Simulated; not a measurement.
# O: pressure up to the limit of the methods

How does O (bcc type) answer strong compression? Methods of the runs shown: PAW. Its runs: cell relaxed at zero pressure (PAW); volume scaled by 1 (PAW); volume scaled by 0.88 (PAW); volume scaled by 0.78 (PAW and PAW (cutoff 1000 eV)); volume scaled by 0.68 (PAW); volume scaled by 0.58 (PAW and PAW (partial_waves polarizable)); volume scaled by 0.5 (PAW and PAW (core large)); volume scaled by 0.43 (PAW and PAW (partial_waves polarizable)).

Method: DFT PBE, with the methods named in each step.

## Step 1: The system as given

It takes space group Im-3m (No. 229, cubic). Conventional cell: a = 2.802 Å, b = 2.802 Å, c = 2.802 Å, α = 90.00°, β = 90.00°, γ = 90.00°. O (site symmetry m-3m) is surrounded by 8 O at 2.43 Å.

Structure file:

```xyz
1
Lattice="-1.4010 1.4010 1.4010 1.4010 -1.4010 1.4010 1.4010 1.4010 -1.4010" Properties=species:S:1:pos:R:3 pbc="T T T"
O     0.0000    0.0000    0.0000
```

Whether this phase is the stable one at these pressures isn't tested.

## Step 2: Cell relaxed at zero pressure, PAW

input.yaml reads:

```yaml
crystal:
  lattice:
    - [-1.4010196653, 1.4010196653, 1.4010196653]
    - [1.4010196653, -1.4010196653, 1.4010196653]
    - [1.4010196653, 1.4010196653, -1.4010196653]
  atoms:
    - { symbol: O, position: [0.0, 0.0, 0.0] }
kpoints:
  mp_grid: { grid: [19, 19, 19] }
scf:
  occupations: { method: fermi_dirac, width: 0.08 }
hamiltonian:
  xc: pbe
  pseudopotentials: { kind: paw }
output:
  forces: true
  stress: true
  write_density: true
  write_potential: true
  elf: true
  volumetric_format: npy
relax:
  f_tol: 0.005
  max_steps: 40
  cell: {}
```

Command:

```sh
dft run input.yaml --threads 1 --pin off --max-ram 2048MiB --backend cpu --events-out ev --progress --plain --runs-dir out
```

The log of the run (excerpt; [...] marks lines left out):

```text
[...]
Pseudopotentials: kind: paw
Pseudopotential: O, paw, valence charge 6, recommended cutoff 420 eV (normal)
Functional definition: PBE
[...]
Crystal: 1 atoms, lattice volume = 11.000 Å³
Basis set: ecut = 420 eV, 201 PW (Γ), exchange–correlation on 36×36×36 points (8 copies of the dense FFT grid, shifted against one another)
Bands: 7, of which v1, the nominal top of the filled ones, is band 3 counted from 1 (2 counted from 0)
Symmetry: 48 space group operations
Space group: Im-3m (ITA 229), of the structure as read, at distance tolerance 2.2e-5 Å
k-points: 220 of 6859
[...]
SCF iter   1: F=—  HF=-562.114117 eV  |F-HF|=—  |Δ(HF+E_count)|=         —  Δρ=2.32e-3  dr2=3.42e-4  ethr=1.77e-3  ⟨swp⟩=5.0  Hψ=10796  notcnv=0
[...]
relax step   1: F+E_penalty+E_count = -562.11413078 eV  Δ(F+E_penalty+E_count) = +0.000e0 eV  max|allowed force component| = 0.000e0 eV/Å  Δτ_max = 0.0000 Å  P = -22.317 GPa  Ω = 11.000 Å³  (6 SCF iters, dr2 threshold 1.00e-7 eV, accepted)
[...]
relax step   5: F+E_penalty+E_count = -562.43708379 eV  Δ(F+E_penalty+E_count) = +3.623e-4 eV  max|allowed force component| = 0.000e0 eV/Å  Δτ_max = 0.0000 Å  P = +0.021 GPa  Ω = 7.865 Å³  energy of the carried Pulay correction = +2.537e-2 eV  (4 SCF iters, dr2 threshold 1.00e-7 eV, accepted)
[...]
relax step   6: F+E_penalty+E_count = -562.43107248 eV  Δ(F+E_penalty+E_count) = +6.011e-3 eV  max|allowed force component| = 0.000e0 eV/Å  Δτ_max = 0.0000 Å  P = -1.504 GPa  Ω = 7.865 Å³  stress off target by 1.50e0 GPa  SCF on the basis re-selected at this cell (its energy is not [...]
```

## Step 3: The log goes on: cell relaxed at zero pressure

The log, continued:

```text
basis re-selected at this cell: Δ(F+E_penalty+E_count) = +6.011e-3 eV, ΔP = -1.526 GPa vs the last step (what re-selecting the basis moved, of the pressure what is left beyond the Pulay correction that the steps carried, after the strain that the cell walked since its last selection, with what the two solves' SCF thresholds leave and, on support functions, any second-order correction that the steps lacked; it is no measure of the basis error at this ecutwfc). The dense FFT grid was sized anew with the basis: this SCF ran on 15×15×15 points, the steps before it on 18×18×18, so part of this shift can come from that change (see relax.cell in the input reference). This SCF's stress stands 1.50e0 GPa from its target on what of the cell is left free (relax.cell.stress_tol is 5.00e-2 GPa) and its largest allowed force component is 0.00e0 eV/Å (relax.f_tol is 5.00e-3 eV/Å): not within both, so this SCF does not close the relaxation
Crystal: 1 atoms, lattice volume = 7.786 Å³
iter 1 solved again at ethr=4.89e-7 eV; its pass at ethr=3.10e-3 eV (dr2=2.93e-5 eV) is discarded
SCF iter   1: F=—  HF=-562.432228 eV  |F-HF|=—  |Δ(HF+E_count)|=         —  Δρ=8.09e-4  dr2=2.99e-5  ethr=4.89e-7  ⟨swp⟩=1.3  Hψ=13895  notcnv=0
preconditioner: auto → none  [metal: Δε(μ)=0.014 eV  Ē_g=26.608 eV  σ=0.080 eV  W_gap=0.04  n_scr=0 (ndim 8)  ℏωp=32.6 eV  f_vac=0.000  D(μ)=0.76/eV (n_scr^D=12)]
SCF iter   2: F=—  HF=-562.432223 eV  |F-HF|=—  |Δ(HF+E_count)|=   5.26e-6  Δρ=1.48e-4  dr2=1.01e-6  ethr=4.89e-7  ⟨swp⟩=2.2  Hψ=2162  notcnv=0
SCF iter   3: F=-562.432224 eV  HF=-562.432224 eV  |F-HF|=1.52e-7  |Δ(HF+E_count)|=   6.09e-7  Δρ=5.37e-5  dr2=8.05e-8  ethr=1.67e-9  ⟨swp⟩=7.0  Hψ=6459  notcnv=0
SCF 7 converged in 3 iterations: F = -562.432224 eV  dr2 = 8.05e-8
relax step   7: F+E_penalty+E_count = -562.43222375 eV  Δ(F+E_penalty+E_count) = -1.151e-3 eV  max|allowed force component| = 0.000e0 eV/Å  Δτ_max = 0.0000 Å  P = +0.149 GPa  Ω = 7.786 Å³  energy of the carried Pulay correction = +8.117e-4 eV  (3 SCF iters, dr2 threshold 1.00e-7 eV, accepted)
Crystal: 1 atoms, lattice volume = 7.793 Å³
iter 1 solved again at ethr=4.11e-9 eV; its pass at ethr=3.10e-3 eV (dr2=2.46e-7 eV) is discarded
SCF iter   1: F=—  HF=-562.432147 eV  |F-HF|=—  |Δ(HF+E_count)|=         —  Δρ=9.05e-5  dr2=2.49e-7  ethr=4.11e-9  ⟨swp⟩=2.1  Hψ=13261  notcnv=0
preconditioner: auto → none  [metal: Δε(μ)=0.015 eV  Ē_g=26.594 eV  σ=0.080 eV  W_gap=0.05  n_scr=0 (ndim 8)  ℏωp=32.6 eV  f_vac=0.000  D(μ)=0.76/eV (n_scr^D=12)]
SCF iter   2: F=-562.432151 eV  HF=-562.432151 eV  |F-HF|=1.12e-8  |Δ(HF+E_count)|=   3.95e-6  Δρ=2.07e-5  dr2=9.83e-9  ethr=9.30e-10  ⟨swp⟩=4.1  Hψ=6461  notcnv=0
SCF 8 converged in 2 iterations: F = -562.432151 eV  dr2 = 9.83e-9
relax step   8: F+E_penalty+E_count = -562.43215053 eV  Δ(F+E_penalty+E_count) = +7.322e-5 eV  max|allowed force component| = 0.000e0 eV/Å  Δτ_max = 0.0000 Å  P = -0.011 GPa  Ω = 7.793 Å³  energy of the carried Pulay correction = +7.354e-4 eV  (2 SCF iters, dr2 threshold 5.58e-8 eV, accepted)
iter 1 solved again at ethr=9.50e-7 eV; its pass at ethr=3.10e-3 eV (dr2=5.70e-5 eV) is discarded
SCF iter   1: F=—  HF=-562.431414 eV  |F-HF|=—  |Δ(HF+E_count)|=         —  Δρ=1.30e-4  dr2=2.14e-7  ethr=9.50e-7  ⟨swp⟩=2.3  Hψ=14613  notcnv=0
preconditioner: auto → none  [metal: Δε(μ)=0.015 eV  Ē_g=26.595 eV  σ=0.080 eV  W_gap=0.05  n_scr=0 (ndim 8)  ℏωp=32.6 eV  f_vac=0.000  D(μ)=0.76/eV (n_scr^D=12)]
SCF iter   2: F=—  HF=-562.431418 eV  |F-HF|=—  |Δ(HF+E_count)|=   3.98e-6  Δρ=5.44e-5  dr2=3.28e-8  ethr=3.57e-9  ⟨swp⟩=2.4  Hψ=2178  notcnv=0
SCF iter   3: F=—  HF=-562.431418 eV  |F-HF|=—  |Δ(HF+E_count)|=   4.88e-8  Δρ=1.18e-5  dr2=1.49e-9  ethr=5.46e-10  ⟨swp⟩=2.0  Hψ=2202  notcnv=0
SCF iter   4: F=-562.431418 eV  HF=-562.431418 eV  |F-HF|=1.03e-11  |Δ(HF+E_count)|=   3.04e-9  Δρ=3.93e-7  dr2=2.16e-12  ethr=1.00e-12  ⟨swp⟩=2.9  Hψ=5589  notcnv=0
SCF 9 converged in 4 iterations: F = -562.431418 eV  dr2 = 2.16e-12
relax step   9: F+E_penalty+E_count = -562.43141806 eV  Δ(F+E_penalty+E_count) = +7.325e-4 eV  max|allowed force component| = 0.000e0 eV/Å  Δτ_max = 0.0000 Å  P = -0.148 GPa  Ω = 7.793 Å³  stress off target by 1.48e-1 GPa  SCF on the basis re-selected at this cell (its energy is not comparable with the rows above)  (4 SCF iters)
basis re-selected at this cell: Δ(F+E_penalty+E_count) = +7.325e-4 eV, ΔP = -0.137 GPa vs the last step (what re-selecting the basis moved, of the pressure what is left beyond the Pulay correction that the steps carried, after the strain that the cell walked since its last selection, with what the two solves' SCF thresholds leave and, on support functions, any second-order correction that the steps lacked; it is no measure of the basis error at this ecutwfc). This SCF's stress stands 1.48e-1 GPa from its target on what of the cell is left free (relax.cell.stress_tol is 5.00e-2 GPa) and its largest allowed force component is 0.00e0 eV/Å (relax.f_tol is 5.00e-3 eV/Å): not within both, so this SCF does not close the relaxation
iter 1 solved again at ethr=3.96e-9 eV; its pass at ethr=3.10e-3 eV (dr2=2.38e-7 eV) is discarded
SCF iter   1: F=—  HF=-562.431489 eV  |F-HF|=—  |Δ(HF+E_count)|=         —  Δρ=7.22e-5  dr2=2.38e-7  ethr=3.96e-9  ⟨swp⟩=1.9  Hψ=13199  notcnv=0
preconditioner: auto → none  [metal: Δε(μ)=0.014 eV  Ē_g=26.606 eV  σ=0.080 eV  W_gap=0.04  n_scr=0 (ndim 8)  ℏωp=32.6 eV  f_vac=0.000  D(μ)=0.76/eV (n_scr^D=12)]
SCF iter   2: F=-562.431493 eV  HF=-562.431493 eV  |F-HF|=4.35e-9  |Δ(HF+E_count)|=   3.86e-6  Δρ=1.30e-5  dr2=7.71e-9  ethr=9.13e-10  ⟨swp⟩=4.1  Hψ=6499  notcnv=0
SCF 10 converged in 2 iterations: F = -562.431493 eV  dr2 = 7.71e-9
relax step  10: F+E_penalty+E_count = -562.43149311 eV  Δ(F+E_penalty+E_count) = -7.505e-5 eV  max|allowed force component| = 0.000e0 eV/Å  Δτ_max = 0.0000 Å  P = -0.007 GPa  Ω = 7.786 Å³  energy of the carried Pulay correction = +7.171e-5 eV  (2 SCF iters, dr2 threshold 5.48e-8 eV, accepted)
iter 1 solved again at ethr=1.03e-6 eV; its pass at ethr=3.10e-3 eV (dr2=6.19e-5 eV) is discarded
SCF iter   1: F=—  HF=-562.431482 eV  |F-HF|=—  |Δ(HF+E_count)|=         —  Δρ=1.29e-5  dr2=7.79e-9  ethr=1.03e-6  ⟨swp⟩=2.3  Hψ=14589  notcnv=0
eigensolver tolerance schedule: the retry pair's looser diagonalisation over-reported the residual by 7937.63 of it (diagonalisation noise at an unbounded share of the residual, at the tolerance the schedule requests for it); recorded, not acted on — ethr = c·dr2/N_el stays at c = 1.0e-1
SCF iter   2: F=—  HF=-562.431485 eV  |F-HF|=—  |Δ(HF+E_count)|=   3.55e-6  Δρ=5.83e-6  dr2=1.13e-9  ethr=1.30e-10  ⟨swp⟩=2.3  Hψ=2238  notcnv=0
SCF iter   3: F=—  HF=-562.431485 eV  |F-HF|=—  |Δ(HF+E_count)|=   1.72e-9  Δρ=1.49e-6  dr2=7.67e-11  ethr=1.88e-11  ⟨swp⟩=2.2  Hψ=2244  notcnv=0
SCF iter   4: F=-562.431485 eV  HF=-562.431485 eV  |F-HF|=3.41e-13  |Δ(HF+E_count)|=  1.25e-10  Δρ=3.98e-8  dr2=2.31e-14  ethr=1.00e-12  ⟨swp⟩=4.2  Hψ=4337  notcnv=0
SCF 11 converged in 4 iterations: F = -562.431485 eV  dr2 = 2.31e-14
relax step  11: F+E_penalty+E_count = -562.43148523 eV  Δ(F+E_penalty+E_count) = +7.884e-6 eV  max|allowed force component| = 0.000e0 eV/Å  Δτ_max = 0.0000 Å  P = -0.011 GPa  Ω = 7.786 Å³  stress off target by 1.10e-2 GPa  SCF on the basis re-selected at this cell (its energy is not comparable with the rows above)  (4 SCF iters)
basis re-selected at this cell: Δ(F+E_penalty+E_count) = +7.884e-6 eV, ΔP = -0.004 GPa vs the last step (what re-selecting the basis moved, of the pressure what is left beyond the Pulay correction that the steps carried, after the strain that the cell walked since its last selection, with what the two solves' SCF thresholds leave and, on support functions, any second-order correction that the steps lacked; it is no measure of the basis error at this ecutwfc). This SCF's stress stands 1.10e-2 GPa from its target on what of the cell is left free (relax.cell.stress_tol is 5.00e-2 GPa) and its largest allowed force component is 0.00e0 eV/Å (relax.f_tol is 5.00e-3 eV/Å): within both
SCF converged after 4 iterations
Free energy (F): -562.431485 eV
Harris-Foulkes:  -562.431485 eV  (|F-HF|=3.41e-13)
Internal energy: -562.414749 eV  (E = F + TS)
E sigma→0 (E₀):  -562.423117 eV
Entropy (-TS):   -0.016736 eV (-16.736 meV/atom)
Fermi energy:    5.292227 eV
--- Per-component energies (eV) ---
  E_band       = -14.173773
  E_kinetic    = 166.611148
  E_local      = -240.425164  (includes V_loc(G=0)·N_el)
  E_nonlocal   = 48.592898
  E_hartree    = 67.225023
  E_xc         = -71.294677
  E_vxc        = -90.847290  (∫ρ·V_xc dr)
  E_paw        = -155.399363  (= ΣΔE_a)
  E_vpaw       = -32.557472  (= ΣTr[D̂ρ^β])
  E_aug_tail   = 0.002062  (compensation charges beyond the density's cutoff)
  E_ewald      = -377.726676
  E_smearing   = -0.016736  (= −TS)
  E_closure    = -0.000000  (closes the sum)
  Σ components = -562.431485   (vs F -562.431485, Δ=0.00e0)
--- Forces (eV/Å), atoms counted from 1 ---
  atom   1  O      0.00000000     0.00000000     0.00000000
  max |Σ_I F_I| component: 1.34e-32 eV/Å
--- Stress (GPa, compression-positive) ---
       -0.010969       0.000000      -0.000000
        0.000000      -0.010969      -0.000000
        0.000000      -0.000000      -0.010969
  P = ⅓ Tr σ = -0.0110 GPa (-0.110 kbar)
--- Band table (eV; the first three rows and the last of 220) ---
  k-point 0: bands = ["-16.1243", "7.1317", "7.1317", "7.1317", "23.9767", "41.4951", "41.4951"]
  k-point 1: bands = ["-16.0378", "6.9099", "7.0693", "7.1229", "24.1370", "40.6155", "40.7401"]
  k-point 2: bands = ["-15.7810", "6.2751", "6.8899", "7.0940", "24.5770", "38.2130", "39.2231"]
  k-point 219: bands = ["-8.8285", "2.2490", "2.3181", "2.3181", "22.8082", "22.9051", "41.3919"]
--- Relaxed structure (8 steps of the walk, 8 accepted, 3 SCFs on fresh bases) ---
  F+E_penalty+E_count = -562.43148523 eV   max|allowed force component| = 0.000e0 eV/Å   (the final SCF, on the basis selected at the relaxed cell)
  cell:  # Å, volume = 7.7865 Å³
    - [-1.2486093082890226, 1.2486093082890226, 1.2486093082890226]
    - [1.2486093082890226, -1.2486093082890226, 1.2486093082890226]
    - [1.2486093082890226, 1.2486093082890226, -1.2486093082890226]
  atoms:
    - { symbol: O, position: [0.0, 0.0, 0.0] }
```

Wall time 14 s (1 thread of Arm Neoverse V1, shared host); peak memory 0.28 GiB.

Relaxation path:

```csv
step,energy from step 1 (eV/cell),largest force component (eV/Å),pressure (GPa),volume (Å³)
1,0.0000,0.0000,-22.32,11.00
2,-0.2055,0.0000,-17.33,9.47
3,-0.3183,0.0000,-3.75,8.09
4,-0.3233,0.0000,1.77,7.77
5,-0.3230,0.0000,0.02,7.87
6,-0.3169,0.0000,-1.50,7.87
7,-0.3181,0.0000,0.15,7.79
8,-0.3180,0.0000,-0.01,7.79
9,-0.3173,0.0000,-0.15,7.79
10,-0.3174,0.0000,-0.01,7.79
11,-0.3174,0.0000,-0.01,7.79
```

Step 1 is the start. Steps 6, 9, 11 repeat the geometry before on a plane-wave basis chosen anew for that cell, so the energy can jump there without any move; the table keeps such jumps.

| input's cell | before | after | change |
| --- | --- | --- | --- |
| a (Å) | 2.427 | 2.163 | -10.9 % |
| b (Å) | 2.427 | 2.163 | -10.9 % |
| c (Å) | 2.427 | 2.163 | -10.9 % |
| volume (Å³/atom) | 11.00 | 7.79 | -29.2 % |

Read from it: pressure -0.01 GPa; no gap.

## Step 4: Volume scaled by 1, PAW

input.yaml reads:

```yaml
crystal:
  lattice:
    - [-1.2486093083, 1.2486093083, 1.2486093083]
    - [1.2486093083, -1.2486093083, 1.2486093083]
    - [1.2486093083, 1.2486093083, -1.2486093083]
  atoms:
    - { symbol: O, position: [0.0, 0.0, 0.0] }
kpoints:
  mp_grid: { grid: [19, 19, 19] }
  band_path:
    path:
      - [0.0, 0.0, 0.0]
      - [0.5, -0.5, 0.5]
      - [0.0, 0.0, 0.5]
      - [0.0, 0.0, 0.0]
      - [0.25, 0.25, 0.25]
      - [0.5, -0.5, 0.5]
      - [0.25, 0.25, 0.25]
      - [0.0, 0.0, 0.5]
    npoints: 8
scf:
  occupations: { method: fermi_dirac, width: 0.08 }
hamiltonian:
  xc: pbe
  pseudopotentials: { kind: paw }
output:
  forces: true
  stress: true
  eigenvalues: true
  populations: true
  dos: { projected: true, de: 0.2, e_range: [-14, 8] }
```

Command:

```sh
dft run input.yaml --threads 1 --pin off --max-ram 2048MiB --backend cpu --events-out ev --progress --plain --runs-dir out
```

The log of the run:

```text
Engine: dft
Pseudopotentials: kind: paw
Pseudopotential: O, paw, valence charge 6, recommended cutoff 420 eV (normal)
Functional definition: PBE
  parameter kappa = 0.804
  parameter beta = 0.06672455060314922
  exchange = pbe_x(kappa = kappa, mu = beta*pi^2/3)
  correlation = pbe_c(beta = beta)
Crystal: 1 atoms, lattice volume = 7.786 Å³
Basis set: ecut = 420 eV, 141 PW (Γ), exchange–correlation on 30×30×30 points (8 copies of the dense FFT grid, shifted against one another)
Bands: 7, of which v1, the nominal top of the filled ones, is band 3 counted from 1 (2 counted from 0)
Symmetry: 48 space group operations
Space group: Im-3m (ITA 229), of the structure as read, at distance tolerance 2.0e-5 Å
k-points: 220 of 6859
Non-local potential: O, projectors of the file, l = 0: 2, l = 1: 2, l = 2: 1
PAW form: soft (Blöchl's): semilocal exchange-correlation on the pseudo side does not see the compensation charge
PAW one-centre angular grid: O, 110 points (default); XC on 64 Gauss nodes
Initial density: superposition of atomic densities (neutral atoms: chi_scale 0, normalization atom), corrected by the library's trained network
Initial wavefunctions: pseudopotential atomic-orbital guess
Functional: x = pbe(κ = 0.804, μ = 0.2195149727645171), c = pbe(β = 0.06672455060314922)
SCF iter   1: F=—  HF=-562.431403 eV  |F-HF|=—  |Δ(HF+E_count)|=         —  Δρ=1.94e-3  dr2=1.31e-4  ethr=1.77e-3  ⟨swp⟩=5.0  Hψ=10727  notcnv=0
preconditioner: auto → none  [metal: Δε(μ)=0.015 eV  Ē_g=26.603 eV  σ=0.080 eV  W_gap=0.05  n_scr=0 (ndim 8)  ℏωp=32.6 eV  f_vac=0.000  D(μ)=0.76/eV (n_scr^D=12)]
SCF iter   2: F=—  HF=-562.431445 eV  |F-HF|=—  |Δ(HF+E_count)|=   4.20e-5  Δρ=1.44e-3  dr2=6.32e-5  ethr=2.19e-6  ⟨swp⟩=2.4  Hψ=3830  notcnv=0
SCF iter   3: F=—  HF=-562.431462 eV  |F-HF|=—  |Δ(HF+E_count)|=   1.67e-5  Δρ=7.49e-4  dr2=1.42e-5  ethr=1.05e-6  ⟨swp⟩=1.1  Hψ=1571  notcnv=0
SCF iter   4: F=—  HF=-562.431486 eV  |F-HF|=—  |Δ(HF+E_count)|=   2.48e-5  Δρ=2.47e-4  dr2=2.62e-6  ethr=2.37e-7  ⟨swp⟩=2.2  Hψ=2209  notcnv=0
SCF iter   5: F=—  HF=-562.431485 eV  |F-HF|=—  |Δ(HF+E_count)|=   9.21e-7  Δρ=1.03e-4  dr2=4.67e-7  ethr=4.37e-8  ⟨swp⟩=1.4  Hψ=1727  notcnv=0
SCF iter   6: F=-562.431485 eV  HF=-562.431485 eV  |F-HF|=2.82e-8  |Δ(HF+E_count)|=   1.80e-7  Δρ=2.89e-5  dr2=3.79e-8  ethr=1.67e-9  ⟨swp⟩=2.0  Hψ=4903  notcnv=0
SCF 1 converged in 6 iterations: F = -562.431485 eV  dr2 = 3.79e-8
NSCF: frozen V_eff on 57 k-points
SCF converged after 6 iterations
Free energy (F): -562.431485 eV
Harris-Foulkes:  -562.431485 eV  (|F-HF|=2.82e-8)
Internal energy: -562.414749 eV  (E = F + TS)
E sigma→0 (E₀):  -562.423117 eV
Entropy (-TS):   -0.016736 eV (-16.736 meV/atom)
Fermi energy:    5.291876 eV
--- Per-component energies (eV) ---
  E_band       = -14.175581
  E_kinetic    = 166.611973
  E_local      = -240.427677  (includes V_loc(G=0)·N_el)
  E_nonlocal   = 48.593738
  E_hartree    = 67.226325
  E_xc         = -71.294712
  E_vxc        = -90.847321  (∫ρ·V_xc dr)
  E_paw        = -155.399781  (= ΣΔE_a)
  E_vpaw       = -32.557822  (= ΣTr[D̂ρ^β])
  E_aug_tail   = 0.002062  (compensation charges beyond the density's cutoff)
  E_ewald      = -377.726676
  E_smearing   = -0.016736  (= −TS)
  E_closure    = 0.000000  (closes the sum)
  Σ components = -562.431485   (vs F -562.431485, Δ=0.00e0)
--- Forces (eV/Å), atoms counted from 1 ---
  atom   1  O      0.00000000    -0.00000000    -0.00000000
  max |Σ_I F_I| component: 7.45e-33 eV/Å
--- Stress (GPa, compression-positive) ---
       -0.012615       0.000000       0.000000
        0.000000      -0.012615       0.000000
       -0.000000       0.000000      -0.012615
  P = ⅓ Tr σ = -0.0126 GPa (-0.126 kbar)
--- Band table (eV; the first three rows and the last of 220) ---
  k-point 0: bands = ["-16.1245", "7.1313", "7.1313", "7.1313", "23.9765", "41.4950", "41.4950"]
  k-point 1: bands = ["-16.0381", "6.9096", "7.0689", "7.1225", "24.1367", "40.6155", "40.7400"]
  k-point 2: bands = ["-15.7813", "6.2747", "6.8895", "7.0936", "24.5767", "38.2129", "39.2230"]
  k-point 219: bands = ["-8.8289", "2.2487", "2.3178", "2.3178", "22.8081", "22.9050", "41.3916"]
--- Löwdin populations: 1 site ---
  site symbol       q [e]
     0      O      5.9924
  spilling = 0.001270 (of n_electrons = 6.000000)
```

Wall time 1.9 s (1 thread of Arm Neoverse V1, shared host); peak memory 0.25 GiB.

This run gives: pressure -0.01 GPa; no gap.

At the corners of the path (eV, zero at the Fermi level):

```csv
point,band 1,band 2,band 3,band 4,band 5,band 6
Γ,-21.42,1.84,1.84,1.84,18.68,36.20
H,-14.07,-3.01,-3.01,-3.01,17.45,17.45
N,-16.74,-6.77,-0.20,1.47,19.95,26.33
Γ,-21.42,1.84,1.84,1.84,18.68,36.20
P,-15.94,-3.12,-3.12,-3.12,24.93,24.93
H,-14.07,-3.01,-3.01,-3.01,17.45,17.45
P,-15.94,-3.12,-3.12,-3.12,24.93,24.93
N,-16.74,-6.77,-0.20,1.47,19.95,26.33
```

States per cell, counted by energy window (eV from the Fermi level, on a grid of 0.20 eV):

```csv
from,to,total,O 2p
-7,-6,0.12,0.12
-6,-5,0.52,0.50
-5,-4,0.66,0.64
-4,-3,0.44,0.42
-3,-2,0.58,0.57
-2,-1,0.71,0.69
-1,0,0.89,0.88
0,1,1.08,1.07
```

## Step 5: Volume scaled by 0.88, PAW

input.yaml reads:

```yaml
crystal:
  lattice:
    - [-1.1965222867, 1.1965222867, 1.1965222867]
    - [1.1965222867, -1.1965222867, 1.1965222867]
    - [1.1965222867, 1.1965222867, -1.1965222867]
  atoms:
    - { symbol: O, position: [0.0, 0.0, 0.0] }
kpoints:
  mp_grid: { grid: [19, 19, 19] }
scf:
  occupations: { method: fermi_dirac, width: 0.08 }
hamiltonian:
  xc: pbe
  pseudopotentials: { kind: paw }
output:
  forces: true
  stress: true
  eigenvalues: true
  populations: true
```

Command:

```sh
dft run input.yaml --threads 1 --pin off --max-ram 2048MiB --backend cpu --events-out ev --progress --plain --runs-dir out
```

The log of the run (excerpt; [...] marks lines left out):

```text
[...]
Pseudopotentials: kind: paw
Pseudopotential: O, paw, valence charge 6, recommended cutoff 420 eV (normal)
Functional definition: PBE
[...]
Crystal: 1 atoms, lattice volume = 6.852 Å³
Basis set: ecut = 420 eV, 135 PW (Γ), exchange–correlation on 30×30×30 points (8 copies of the dense FFT grid, shifted against one another)
Bands: 7, of which v1, the nominal top of the filled ones, is band 3 counted from 1 (2 counted from 0)
[...]
--- Stress (GPa, compression-positive) ---
       26.004173       0.000000      -0.000000
       -0.000000      26.004173      -0.000000
       -0.000000      -0.000000      26.004173
  P = ⅓ Tr σ = 26.0042 GPa (260.042 kbar)
--- Band table (eV; the first three rows and the last of 220) ---
  k-point 0: bands = ["-15.5031", "9.6470", "9.6470", "9.6470", "28.6283", "45.3870", "45.3870"]
[...]
--- Löwdin populations: 1 site ---
  site symbol       q [e]
     0      O      5.9898
  spilling = 0.001707 (of n_electrons = 6.000000)
```

Run time: 1.6 s. Hardware: 1 thread of Arm Neoverse V1, shared host; peak memory 0.25 GiB.

Result: pressure 26.00 GPa; no gap.

(Continued in part 2 of 3.)
